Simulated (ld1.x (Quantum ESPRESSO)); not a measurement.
# A PAW potential for Mn, from input to tests, part 2 of 2

Task: generate the file, and judge it by its errors in other configurations, its logarithmic derivatives, its ghosts and its cutoff.

ld1.x (Quantum ESPRESSO) 7.5; LDA (PW92), scalar-relativistic. Step numbers count through all parts.

## (3) Testing the new file in other configurations

Input file Mn.test.in:

```
 &input
   title='Mn', zed=25., rel=1, dft='PW', iswitch=2,
   config='[Ar] 3d5 4s2 4p0 4f-2'
 /
 &test
   file_pseudo='Mn.UPF', nconf=10,
   configts(1)='3s2 3p6 3d5 4s2 4p0',
   configts(2)='3s2 3p6 3d5 4s1 4p0',
   configts(3)='3s2 3p6 3d5 4s0 4p0',
   configts(4)='3s2 3p6 3d4 4s0 4p0',
   configts(5)='3s2 3p6 3d6 4s1 4p0',
   configts(6)='3s2 3p6 3d6 4s0 4p0',
   configts(7)='3s2 3p6 3d5 4s1.5 4p0',
   configts(8)='3s2 3p6 3d4 4s2 4p0',
   configts(9)='3s2 3p6 3d5 4s2 4p0', lsdts(9)=1,
   configts(10)='3s2 3p6 3d5 4s1 4p0', lsdts(10)=1
 /
```

On the command line:

```console
ld1.x < Mn.test.in > Mn.test.out
```

Mn.test.out, the pseudopotential blocks:

```text
     ---------------------- Testing the pseudopotential ----------------------

     Mn
     scalar relativistic calculation

     atomic number is 25.00   valence charge is 15.00
     dft =SLA  PW   NOGX NOGC   lsd =0 sic =0 latt =0  beta=0.20 tr2=1.0E-14
     mesh =1187 r(mesh) = 100.09544 xmin = -7.00 dx = 0.01250

     n l     nl             e AE (Ry)        e PS (Ry)    De AE-PS (Ry)
     1 0     3S   1( 2.00)       -6.27732       -6.27727       -0.00005
     2 1     3P   1( 6.00)       -4.00492       -4.00488       -0.00004
     3 2     3D   1( 5.00)       -0.51516       -0.51513       -0.00003
     2 0     4S   1( 2.00)       -0.38828       -0.38827       -0.00001
     3 1     4P   1( 0.00)       -0.10807       -0.10806       -0.00000

     eps = 5.9E-15  iter =  6

     Etot =   -2312.282994 Ry,   -1156.141497 Ha,  -31460.212834 eV
     Etotps =  -281.456126 Ry,    -140.728063 Ha,   -3829.405680 eV

     Ekin =     238.739540 Ry,     119.369770 Ha,    3248.216924 eV
     Encl =    -595.903534 Ry,    -297.951767 Ha,   -8107.680608 eV
     Ehrt =     175.157131 Ry,      87.578566 Ha,    2383.134177 eV
     Ecxc =     -99.449264 Ry,     -49.724632 Ha,   -1353.076173 eV
     (Ecc =      -0.236543 Ry,      -0.118271 Ha,      -3.218328 eV)

     ---------------------- End of pseudopotential test ----------------------

     ---------------------- Testing the pseudopotential ----------------------

     Mn
     [...]
     n l     nl             e AE (Ry)        e PS (Ry)    De AE-PS (Ry)
     1 0     3S   1( 2.00)       -6.88757       -6.88616       -0.00141
     2 1     3P   1( 6.00)       -4.61578       -4.61442       -0.00136
     3 2     3D   1( 5.00)       -1.11826       -1.11731       -0.00095
     2 0     4S   1( 1.00)       -0.89400       -0.89407        0.00007
     3 1     4P   1( 0.00)       -0.54310       -0.54475        0.00165

     eps = 4.4E-15  iter =  8

     Etot =   -2311.647476 Ry,   -1155.823738 Ha,  -31451.566162 eV
     Etotps =  -280.820519 Ry,    -140.410259 Ha,   -3820.757800 eV
     dEtot_ae =       0.635519 Ry
     dEtot_ps =       0.635607 Ry,   Delta E=      -0.000089 Ry

     [...]
     ---------------------- End of pseudopotential test ----------------------

     ---------------------- Testing the pseudopotential ----------------------

     Mn
     [...]
     n l     nl             e AE (Ry)        e PS (Ry)    De AE-PS (Ry)
     1 0     3S   1( 2.00)       -7.59333       -7.59035       -0.00298
     2 1     3P   1( 6.00)       -5.32158       -5.31870       -0.00288
     3 2     3D   1( 5.00)       -1.80966       -1.80753       -0.00213
     2 0     4S   1( 0.00)       -1.43895       -1.43911        0.00016
     3 1     4P   1( 0.00)       -1.02183       -1.03135        0.00953  !

     eps = 2.7E-15  iter = 11

     Etot =   -2310.481058 Ry,   -1155.240529 Ha,  -31435.696246 eV
     Etotps =  -279.653900 Ry,    -139.826950 Ha,   -3804.885141 eV
     dEtot_ae =       1.801936 Ry
     dEtot_ps =       1.802226 Ry,   Delta E=      -0.000290 Ry

     [...]
     ---------------------- End of pseudopotential test ----------------------

     ---------------------- Testing the pseudopotential ----------------------

     Mn
     [...]
     n l     nl             e AE (Ry)        e PS (Ry)    De AE-PS (Ry)
     1 0     3S   1( 2.00)       -8.92342       -8.95513        0.03172  !
     2 1     3P   1( 6.00)       -6.63290       -6.66194        0.02904  !
     3 2     3D   1( 4.00)       -3.04968       -3.07494        0.02527  !
     2 0     4S   1( 0.00)       -2.21712       -2.21855        0.00143
     3 1     4P   1( 0.00)       -1.71334       -1.78399        0.07066  !

     eps = 4.5E-16  iter = 19

     Etot =   -2308.069150 Ry,   -1154.034575 Ha,  -31402.880565 eV
     Etotps =  -277.233271 Ry,    -138.616636 Ha,   -3771.950815 eV
     dEtot_ae =       4.213844 Ry
     dEtot_ps =       4.222855 Ry,   Delta E=      -0.009011 Ry

     [...]
     ---------------------- End of pseudopotential test ----------------------

     ---------------------- Testing the pseudopotential ----------------------

     Mn
     [...]
     n l     nl             e AE (Ry)        e PS (Ry)    De AE-PS (Ry)
     1 0     3S   1( 2.00)       -5.96504       -5.95977       -0.00527  !
     2 1     3P   1( 6.00)       -3.70254       -3.69697       -0.00557  !
     3 2     3D   1( 6.00)       -0.26506       -0.26309       -0.00197
     2 0     4S   1( 1.00)       -0.31847       -0.31996        0.00150
     3 1     4P   1( 0.00)       -0.07498       -0.07985        0.00488

     eps = 6.8E-15  iter = 17

     Etot =   -2312.312744 Ry,   -1156.156372 Ha,  -31460.617603 eV
     Etotps =  -281.483339 Ry,    -140.741670 Ha,   -3829.775933 eV
     dEtot_ae =      -0.029750 Ry
     dEtot_ps =      -0.027213 Ry,   Delta E=      -0.002537 Ry

     [...]
     ---------------------- End of pseudopotential test ----------------------

     ---------------------- Testing the pseudopotential ----------------------

     Mn
     [...]
     n l     nl             e AE (Ry)        e PS (Ry)    De AE-PS (Ry)
     1 0     3S   1( 2.00)       -6.51097       -6.50282       -0.00814  !
     2 1     3P   1( 6.00)       -4.25094       -4.24226       -0.00867  !
     3 2     3D   1( 6.00)       -0.80881       -0.80515       -0.00367
     2 0     4S   1( 0.00)       -0.77990       -0.78240        0.00249
     3 1     4P   1( 0.00)       -0.45848       -0.46641        0.00793  !

     eps = 3.5E-15  iter = 13

     Etot =   -2311.767823 Ry,   -1155.883912 Ha,  -31453.203574 eV
     Etotps =  -280.936427 Ry,    -140.468213 Ha,   -3822.334809 eV
     dEtot_ae =       0.515171 Ry
     dEtot_ps =       0.519699 Ry,   Delta E=      -0.004528 Ry

     [...]
     ---------------------- End of pseudopotential test ----------------------

     ---------------------- Testing the pseudopotential ----------------------

     Mn
     [...]
     n l     nl             e AE (Ry)        e PS (Ry)    De AE-PS (Ry)
     1 0     3S   1( 2.00)       -6.56860       -6.56789       -0.00071
     2 1     3P   1( 6.00)       -4.29655       -4.29588       -0.00068
     3 2     3D   1( 5.00)       -0.80366       -0.80320       -0.00046
     2 0     4S   1( 1.50)       -0.63280       -0.63283        0.00004
     3 1     4P   1( 0.00)       -0.31523       -0.31566        0.00043

     eps = 5.8E-15  iter =  9

     Etot =   -2312.028554 Ry,   -1156.014277 Ha,  -31456.750992 eV
     Etotps =  -281.201655 Ry,    -140.600828 Ha,   -3825.943427 eV
     dEtot_ae =       0.254441 Ry
     dEtot_ps =       0.254471 Ry,   Delta E=      -0.000030 Ry

     [...]
     ---------------------- End of pseudopotential test ----------------------

     ---------------------- Testing the pseudopotential ----------------------

     Mn
     [...]
     n l     nl             e AE (Ry)        e PS (Ry)    De AE-PS (Ry)
     1 0     3S   1( 2.00)       -7.34758       -7.37166        0.02408  !
     2 1     3P   1( 6.00)       -5.06052       -5.08248        0.02197  !
     3 2     3D   1( 4.00)       -1.50717       -1.52524        0.01807  !
     2 0     4S   1( 2.00)       -1.01343       -1.01369        0.00026
     3 1     4P   1( 0.00)       -0.62548       -0.63433        0.00884  !

     eps = 3.3E-15  iter = 11

     Etot =   -2311.294352 Ry,   -1155.647176 Ha,  -31446.761676 eV
     Etotps =  -280.460566 Ry,    -140.230283 Ha,   -3815.860401 eV
     dEtot_ae =       0.988642 Ry
     dEtot_ps =       0.995560 Ry,   Delta E=      -0.006918 Ry

     [...]
     ---------------------- End of pseudopotential test ----------------------

     ---------------------- Testing the pseudopotential ----------------------

     Mn
     [...]
     n l     nl             e AE (Ry)        e PS (Ry)    De AE-PS (Ry)
     1 0     3S   1( 1.00)       -6.38306       -6.37981       -0.00325
     2 1     3P   1( 3.00)       -4.10915       -4.10607       -0.00308
     3 2     3D   1( 5.00)       -0.61095       -0.60885       -0.00210
     2 0     4S   1( 1.00)       -0.41835       -0.41864        0.00029
     3 1     4P   1( 0.00)       -0.12182       -0.12298        0.00115
     1 0     3S   2( 1.00)       -6.02023       -6.01816       -0.00206
     2 1     3P   2( 3.00)       -3.75518       -3.75294       -0.00225
     3 2     3D   2( 0.00)       -0.30475       -0.30349       -0.00126
     2 0     4S   2( 1.00)       -0.34166       -0.34170        0.00003
     3 1     4P   2( 0.00)       -0.09220       -0.09545        0.00325

     eps = 8.4E-15  iter = 13

     Etot =   -2312.668648 Ry,   -1156.334324 Ha,  -31465.459924 eV
     Etotps =  -281.840905 Ry,    -140.920453 Ha,   -3834.640866 eV
     dEtot_ae =      -0.385654 Ry
     dEtot_ps =      -0.384779 Ry,   Delta E=      -0.000875 Ry

     [...]
     ---------------------- End of pseudopotential test ----------------------

     ---------------------- Testing the pseudopotential ----------------------

     Mn
     [...]
     n l     nl             e AE (Ry)        e PS (Ry)    De AE-PS (Ry)
     1 0     3S   1( 1.00)       -6.99234       -6.98858       -0.00376
     2 1     3P   1( 3.00)       -4.71893       -4.71535       -0.00358
     3 2     3D   1( 5.00)       -1.21654       -1.21399       -0.00255
     2 0     4S   1( 1.00)       -0.94481       -0.94509        0.00028
     3 1     4P   1( 0.00)       -0.57849       -0.58287        0.00439
     1 0     3S   2( 1.00)       -6.61886       -6.61620       -0.00266
     2 1     3P   2( 3.00)       -4.35245       -4.34965       -0.00280
     3 2     3D   2( 0.00)       -0.87520       -0.87339       -0.00180
     2 0     4S   2( 0.00)       -0.76093       -0.76089       -0.00004
     3 1     4P   2( 0.00)       -0.44602       -0.44742        0.00140

     eps = 5.6E-15  iter = 25

     Etot =   -2312.111987 Ry,   -1156.055994 Ha,  -31457.886166 eV
     Etotps =  -281.284180 Ry,    -140.642090 Ha,   -3827.066232 eV
     dEtot_ae =       0.171007 Ry
     dEtot_ps =       0.171946 Ry,   Delta E=      -0.000939 Ry

     [...]
     ---------------------- End of pseudopotential test ----------------------
```

Excitation and ionisation energies from 3s2 3p6 3d5 4s2 4p0, with the error of the potential. Spin-polarised rows fill open shells by Hund's rule and count from the unpolarised reference.

| valence configuration | charge | ΔE all-electron (eV) | error AE − PS (meV) |
| --- | --- | --- | --- |
| 3s2 3p6 3d5 4s1 4p0 | +1 | 8.647 | -1.2 |
| 3s2 3p6 3d5 4s0 4p0 | +2 | 24.517 | -3.9 |
| 3s2 3p6 3d4 4s0 4p0 | +3 | 57.332 | -123 |
| 3s2 3p6 3d6 4s1 4p0 | 0 | -0.405 | -35 |
| 3s2 3p6 3d6 4s0 4p0 | +1 | 7.009 | -62 |
| 3s2 3p6 3d5 4s1.5 4p0 | +0.5 | 3.462 | -0.4 |
| 3s2 3p6 3d4 4s2 4p0 | +1 | 13.451 | -94 |
| 3s2 3p6 3d5 4s2 4p0 (spin-polarised) | 0 | -5.247 | -12 |
| 3s2 3p6 3d5 4s1 4p0 (spin-polarised) | +1 | 2.327 | -13 |

## (4) Does it scatter like the atom?

Taken from the files of the generation run. The phase is arctan(r·u′/u) with u = r·R, unwrapped, with energies in Ry. A pole is an energy at which the radial function vanishes at the test radius. The pseudo phase is shifted by a multiple of π to meet the all-electron one at the reference energy. Levels narrower than the energy grid can be missing from the poles. Left out: p, where the overlap operator is not positive , so their phases aren't trusted. The last column is the largest difference on the grid between −1 and +1 Ry.

| channel | radius (bohr) | reference (Ry) | poles AE | poles PS | window around the reference with phases within 0.05 rad (Ry) | largest difference near zero (rad) |
| --- | --- | --- | --- | --- | --- | --- |
| s | 1.84 | -0.39 | -6.09 | -6.09 | the whole range | 0.000 |
| d | 1.84 | -0.52 | 0.16 | 0.16 | below 3.5 | 0.003 |
| f | 1.84 | 0.35 | none | none | the whole range | 0.000 |

Phases (rad) along the scan:

```tsv
E (Ry)	d AE	d PS	f AE	f PS
-8.00	1.379	1.376	1.402	1.402
-7.52	1.373	1.370	1.398	1.398
-7.04	1.366	1.363	1.393	1.393
-6.56	1.359	1.355	1.389	1.389
-6.08	1.350	1.347	1.384	1.384
-5.60	1.341	1.337	1.378	1.378
-5.12	1.329	1.326	1.372	1.372
-4.64	1.316	1.312	1.366	1.366
-4.16	1.300	1.296	1.359	1.359
-3.68	1.281	1.277	1.351	1.351
-3.20	1.255	1.251	1.342	1.342
-2.72	1.220	1.216	1.332	1.332
-2.24	1.168	1.164	1.321	1.321
-1.76	1.077	1.072	1.308	1.308
-1.28	0.863	0.858	1.293	1.293
-0.80	-0.004	-0.007	1.276	1.276
-0.32	-1.257	-1.257	1.255	1.255
0.16	-1.571	-1.572	1.230	1.230
0.64	-1.699	-1.700	1.199	1.199
1.12	-1.783	-1.784	1.159	1.159
1.60	-1.858	-1.858	1.106	1.106
2.08	-1.939	-1.939	1.033	1.033
2.56	-2.043	-2.045	0.925	0.926
3.04	-2.195	-2.207	0.755	0.759
3.52	-2.447	-2.496	0.472	0.483
4.00	-2.884	-3.042	0.022	0.045
4.48	-3.471	-3.720	-0.499	-0.468
4.96	-3.932	-4.149	-0.883	-0.855
```

## (5) Cutoff and ghost test in a Bessel basis

A separate test, outside the generator: the pseudo-atom's Hamiltonian at the reference potential is diagonalised in spherical Bessel functions j_l(qr) that vanish at 20 bohr, with q² up to the cutoff.

No cutoffs are read. The overlap operator is not positive in p (lowest eigenvalue -8.591), so the test is not defined there. The ghost test is not conclusive.

## (6) What came out

This closing draws on all 2 parts.

| quantity | value |
| --- | --- |
| cutoffs | not determined |
| bound ghosts | not determined |
| largest test error (AE − PS), unpolarised tests | -123 meV, for 3s2 3p6 3d4 4s0 4p0 |
| largest phase difference near zero energy, channels read | 0.003 rad |
| lowest eigenvalue of the overlap (Bessel basis) | -8.591 (p) |
| density cutoff estimated by the generator | 362 Ry |

In words: The overlap operator is not positive definite in p, so a plane-wave run would break down once the basis is large enough. The worst unpolarised test, 3s2 3p6 3d4 4s0 4p0, is off by 123 meV on 57.3 eV; by total energies transferability rates as fair for so large an energy. That test lies far up in energy; among those under 40 eV, nearer to bonding, the largest error is 94 meV. No cutoffs are read. Ghosts could not be judged. Near zero energy the phases of the channels with partial waves that could be evaluated agree within 0.003 rad.

Timing: the run behind this needed 2.5 s (wall time) on one thread of Arm Neoverse V1. The machine was shared with other jobs.
